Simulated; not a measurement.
# ClFH3SiSn: rigid scan of one bond length in Python

Wanted for ClFH3SiSn: a rigid scan of one bond length. SMILES: [F][Sn]([SiH3])[Cl].

All numbers are computed with the Python package of the program. Level of theory: r2SCAN/def2-SVP.

### 1 The structure

Bond lengths: F1–Sn2 2.005 Å, Sn2–Si3 2.499 Å, Sn2–Cl4 2.318 Å, Si3–H5 1.498 Å, Si3–H6 1.499 Å, Si3–H7 1.442 Å. Angles: F1–Sn2–Si3 109.2°, F1–Sn2–Cl4 109.5°, Si3–Sn2–Cl4 107.5°, Sn2–Si3–H5 109.6°, Sn2–Si3–H6 109.9°, Sn2–Si3–H7 112.1°, H5–Si3–H6 107.9°, H5–Si3–H7 109.3°, H6–Si3–H7 107.8°.

The script reads clfh3sisn.xyz:

```xyz
7

F    -0.20200   -2.62560    0.86770
Sn   -1.11190   -0.90240    0.39390
Si    0.60900    0.88730    0.11460
Cl   -2.20900   -1.13680   -1.63450
H     1.57660    0.49200   -0.95810
H     1.37870    1.05770    1.38990
H     0.01990    2.15990   -0.21920
```

### 2 Script

The input, clfh3sisn_scan.py:

```python
"""Potential curve of ClFH3SiSn along one bond."""

import warnings

import dft as az
import matplotlib.pyplot as plt
import numpy as np

warnings.simplefilter("ignore", az.DeckWarning)

geometry = az.Crystal.molecule_from_extxyz("clfh3sisn.xyz")

symbols = [site.symbol for site in geometry.cartesian_sites]
start = np.array([site.position_ang for site in geometry.cartesian_sites])
axis = (start[1] - start[2]) / np.linalg.norm(start[1] - start[2])
moving = [0, 1, 3]
lengths, energies = [2.12, 2.3, 2.5, 2.75, 3.12, 3.75, 4.5, 5.5], []
for length in lengths:
    xyz = start.copy()
    xyz[moving] += (length - np.linalg.norm(start[1] - start[2])) * axis
    point = az.Crystal.molecule()
    for symbol, place in zip(symbols, xyz):
        point = point.atom(symbol, place.tolist())
    base = point.calculation()
    base = base.basis(gaussian="def2-SVP").functional("r2scan")
    base = base.spin("collinear", total=1)
    report = base.run(threads=1).report
    energies.append(report["free_energy_ev"])
    print(f"r = {length:6.3f} A  E = {energies[-1]:.5f} eV  <S^2> = {abs(report['mean_field']['state']['spin_squared']):.3f}")

print("energy above the lowest point (eV):", [round(e - min(energies), 3) for e in energies])
plt.figure(figsize=(4.5, 3))
plt.plot(lengths, np.array(energies) - min(energies), "o-")
plt.xlabel("bond length (A)")
plt.ylabel("E - E(min) (eV)")
plt.tight_layout()
plt.savefig("scan.png", dpi=100)
```

### 3 Running it

The run is started by

```bash
$ python clfh3sisn_scan.py
```

Output:

```text
r =  2.120 A  E = -28987.96969 eV  <S^2> = 0.753
r =  2.300 A  E = -28989.09715 eV  <S^2> = 0.753
r =  2.500 A  E = -28989.58642 eV  <S^2> = 0.754
r =  2.750 A  E = -28989.64112 eV  <S^2> = 0.757
r =  3.120 A  E = -28989.34049 eV  <S^2> = 0.767
r =  3.750 A  E = -28988.94345 eV  <S^2> = 0.766
r =  4.500 A  E = -28988.81014 eV  <S^2> = 0.755
r =  5.500 A  E = -28988.76225 eV  <S^2> = 0.754
energy above the lowest point (eV): [1.671, 0.544, 0.055, 0.0, 0.301, 0.698, 0.831, 0.879]
```

It took 38 s on 1 thread of Intel Xeon 6975P-C (Granite Rapids), shared host; peak memory 0.32 GiB.

### 4 What each run gave

The 8 runs, in the order started:

```csv
run,distance (Å),energy from run 4 (eV),<S²>,SCF cycles,CPU time (s)
1,2.12,1.6714,0.75,17,4.4
2,2.30,0.5440,0.75,18,4.8
3,2.50,0.0547,0.75,18,5.1
4,2.75,0.0000,0.76,18,4.9
5,3.12,0.3006,0.77,19,4.8
6,3.75,0.6977,0.77,21,4.9
7,4.50,0.8310,0.75,19,4.2
8,5.50,0.8789,0.75,17,3.8
```

### 5 What came out

| quantity | value |
| --- | --- |
| runs compared | 8 |
| range of energy | 1.671 eV |
| lowest point, distance (Å) | 2.75 |

What this shows: The curve has its lowest point inside the range, at 2.75. The ends stand 1.67 and 0.879 eV above it. What to keep in mind:
- def2 sets replace the cores of elements past krypton by effective core potentials.
- The species is open-shell (spin multiplicity 2).
